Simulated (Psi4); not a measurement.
**A Psi4 job on ClFHOSi (SMILES O[Si](F)Cl)**

Wanted: the energy in a field of ClFHOSi.

The results are computed with Psi4 1.11.

## Step 1: The system as given

ClFHOSi: 5 atoms, total charge 0, spin state doublet. SMILES: `O[Si](F)Cl`. The coordinates come from a PBE0-D4/def2-TZVP relaxation.

Bond lengths: O1–Si2 1.630 Å, Si2–F3 1.596 Å, Si2–Cl4 2.040 Å, O1–H5 0.960 Å. Angles: O1–Si2–F3 109.7°, O1–Si2–Cl4 106.8°, F3–Si2–Cl4 108.8°, Si2–O1–H5 117.9°.

## Step 2: The input as written

job.py

```python
import psi4

psi4.set_memory('1600 MB')
psi4.set_num_threads(1)
psi4.set_output_file('run.log', False)

mol = psi4.geometry("""
0 2
O     -0.003500     1.141300    -0.013500
Si     0.078300    -0.426700     0.425700
F      0.979500    -1.232100    -0.616800
Cl    -1.825100    -1.157700     0.353200
H      0.820600     1.601600    -0.189800
symmetry c1
no_reorient
no_com
""")

psi4.set_options({
    'basis': 'cc-pV(T+d)Z',
    'reference': 'rohf',
    'scf_type': 'df',
    'freeze_core': True,
    'perturb_h': True,
    'perturb_with': 'dipole',
    'perturb_dipole': [0.0, 0.005, 0.0],
    'docc': [23],
    'relativistic': 'dkh',
    'dkh_order': 3,
})

e, wfn = psi4.energy("zapt2", return_wfn=True)
print('E =', round(e, 9))
```

Started as:

```console
$ python job.py
```

run.log:

```text
h
    h
    h

    -----------------------------------------------------------------------

    Memory:     1.5 GiB
    Threads:    1
                ecpint, einsums, f̶o̶r̶t̶e̶, gauxc, gcp, g̶d̶m̶a̶, geometric, g̶p̶u̶_̶d̶f̶c̶c̶,
                i̶n̶t̶e̶g̶r̶a̶t̶o̶r̶x̶x̶, i̶p̶i̶, libefp, m̶d̶i̶, m̶p̶2̶d̶, m̶r̶c̶c̶, ooo,
                o̶p̶e̶n̶f̶e̶r̶m̶i̶o̶n̶p̶s̶i̶4̶, pcmsolver, p̶s̶i̶4̶f̶o̶c̶k̶c̶i̶, p̶s̶i̶x̶a̶s̶,
                p̶y̶e̶i̶n̶s̶u̶m̶s̶, r̶e̶s̶p̶, s̶i̶m̶i̶n̶t̶, s̶n̶s̶m̶p̶2̶,
                v̶2̶r̶d̶m̶_̶c̶a̶s̶s̶c̶f̶

Relativistic analytic gradients are not implemented yet, re-routing to finite differences.

   => Loading Basis Set <=

    Name: CC-PV(T+D)Z
    Role: ORBITAL
    Keyword: BASIS
```

The script printed:

```text
Traceback (most recent call last):
  File "job.py", line 32, in <module>
    e, wfn = psi4.energy("zapt2", return_wfn=True)
RuntimeError:
Fatal Error: Got 23 alpha electrons, expected 25.
DOCC and SOCC must specify the occupation of all electrons or none.
```

Run time: 0.84 s. Hardware: 1 thread of Intel Xeon 6975P-C (Granite Rapids), shared host; peak memory 0.14 GiB.

## Step 3: Reading the log

The program refused the input.

The log says `Fatal Error: Got 23 alpha electrons, expected 25.`. Cause: the orbital occupation or active space doesn't match the electron count or the lowest state. To mend it: docc at its default in place of (23).
